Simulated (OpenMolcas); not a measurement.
# GeH3O (SMILES [O][GeH3]): a chain of runs

We compute the energy (ROHF/ANO-R0), then a single-point energy (CASSCF(3,3)/ANO-R1), then an energy scan (CASPT2(3,3)/ANO-R1), then the energy along one coordinate (SC-NEVPT2(3,3)/ANO-R1), then an energy scan (MC-PDFT[tPBE](3,3)/ANO-R1) of GeH3O. 

The calculation is run with OpenMolcas 26.06.

## Step 1: Starting point

GeH3O has 5 atoms, charge 0, and is taken as a doublet. As SMILES, `[O][GeH3]`. The coordinates come from a PBE0-D4/def2-TZVP relaxation.

Bond lengths: O1–Ge2 1.795 Å, Ge2–H3 1.536 Å, Ge2–H4 1.536 Å, Ge2–H5 1.537 Å. Angles: O1–Ge2–H3 109.7°, O1–Ge2–H4 109.7°, O1–Ge2–H5 102.4°, H3–Ge2–H4 111.5°, H3–Ge2–H5 111.6°, H4–Ge2–H5 111.6°.

## Step 2: The energy at ROHF/ANO-R0 (sfX2C) (run 1)

mol.xyz

```xyz
5

O     -1.443900     0.418600     0.777300
Ge     0.072300    -0.056300    -0.056900
H     -0.162200    -0.091200    -1.574700
H      0.548000    -1.418100     0.471500
H      1.035700     1.073400     0.341400
```

step1.inp

```
&GATEWAY
Coord=mol.xyz
Basis=ANO-R0
Group=NoSym
&SEWARD
&SCF
UHF
Spin=2
PrOrbitals=0
&RASSCF
FileOrb=$Project.UnaOrb
Spin=2
Nactel=1 0 0
Inactive=21
Ras2=1
OutOrbitals=Canonical
OrbListing=Nothing
```

The run is started by

```sh
$ export MOLCAS_MEM=1860
$ pymolcas step1.inp > step1.log
```

Output (excerpt; [...] marks lines left out):

```text
--- Start Module: gateway ---
[...]
--- Stop Module: gateway /rc=_RC_ALL_IS_WELL_ ---
[...]
      Basis functions           26
[...]
--- Start Module: scf ---
[...]
       Convergence after  18 Iterations
[...]
::    Total SCF energy                              -2173.3553142098
[...]
      Total spin, S                                     0.5149065823
[...]
--- Stop Module: scf /rc=_RC_ALL_IS_WELL_ ---
[...]
--- Start Module: rasscf ---
[...]
      Number of active orbitals                  1
[...]
      Spin quantum number                      0.5
[...]
      Active orbitals                            1
[...]
      Number of CSFs                             1
[...]
      Number of root(s) required                 1
[...]
      Convergence after  9 iterations
[...]
      printout of CI-coefficients larger than  0.05 for root  1
      energy=   -2173.353047
      conf/sym  1     Coeff  Weight
             1  u   1.00000 1.00000
      Natural orbitals and occupation numbers for root  1
      sym 1:   1.000000
      ************************************************************************************************************************
      *                                                    Final results                                                     *
[...]
::    RASSCF root number  1 Total energy:  -2173.35304724
[...]
      Total electronic charge=   43.000000
      Total            charge=   -0.000000
[...]
      Dipole Moment (debye):
      Origin of the operator (angstrom)=   -0.1756    0.0225    0.0803
                   X= -7.7127E-01               Y=  2.3387E-01               Z=  4.2042E-01           Total=  9.0901E-01
      Quadrupole Moment (debye*angstrom):
[...]
--- Stop Module: rasscf /rc=_RC_ALL_IS_WELL_ ---
[...]
```

Run time: 5.1 s. Hardware: 1 thread of AMD EPYC 7R43 (Zen 3), shared host; peak memory 0.41 GiB.

## Step 3: A single-point energy at CASSCF(3,3)/ANO-R1 (sfX2C) (run 2)

mol.xyz is that of step 2.

step2.input

```
* GeH3O CASSCF

&gateway
  coord = mol.xyz
  basis = ANO-R0
  group = NoSym

&seward

&rasscf
  fileorb = $CurrDir/step1.RasOrb
  alter = 2
  1 18 21
  1 23 26
  spin = 2
  nactel = 3 0 0
  inactive = 20
  ras2 = 3
  orblisting = Nothing
>>> COPY $Project.RunFile RUNFIL1
>>> COPY $Project.RasOrb INPORB

&gateway
  coord = mol.xyz
  basis = ANO-R1
  group = NoSym

&seward
>>> COPY $Project.RunFile RUNFIL2

&expbas

&rasscf
  fileorb = $Project.ExpOrb
  spin = 2
  nactel = 3 0 0
  inactive = 20
  ras2 = 3
  orblisting = Nothing
  orbappear = Compact
```

The run is started by

```sh
$ export MOLCAS_MEM=1860
$ pymolcas step2.input > step2.log
```

Output (excerpt; [...] marks lines left out):

```text
--- Start Module: gateway ---
[...]
      Basis functions           26
[...]
      Number of active orbitals                  3
[...]
      Spin quantum number                      0.5
[...]
      Active orbitals                            3
[...]
      Number of CSFs                             8
[...]
      Number of root(s) required                 1
[...]
      Convergence after 32 iterations
[...]
      printout of CI-coefficients larger than  0.05 for root  1
      energy=   -2173.381174
      conf/sym  111     Coeff  Weight
             1  2u0  -0.98258 0.96547
             4  udu   0.07218 0.00521
             8  0u2  -0.16607 0.02758
      Natural orbitals and occupation numbers for root  1
      sym 1:   1.937895   0.999999   0.062106
      ************************************************************************************************************************
      *                                                    Final results                                                     *
[...]
::    RASSCF root number  1 Total energy:  -2173.38117450
[...]
      Basis functions           68
[...]
--- Start Module: expbas ---
[...]
      Convergence after 17 iterations
[...]
::    RASSCF root number  1 Total energy:  -2173.80143927
[...]
```

Wall time 17 s (1 thread of AMD EPYC 7R43 (Zen 3), shared host); peak memory 0.46 GiB.

[end of part 1 of 4]
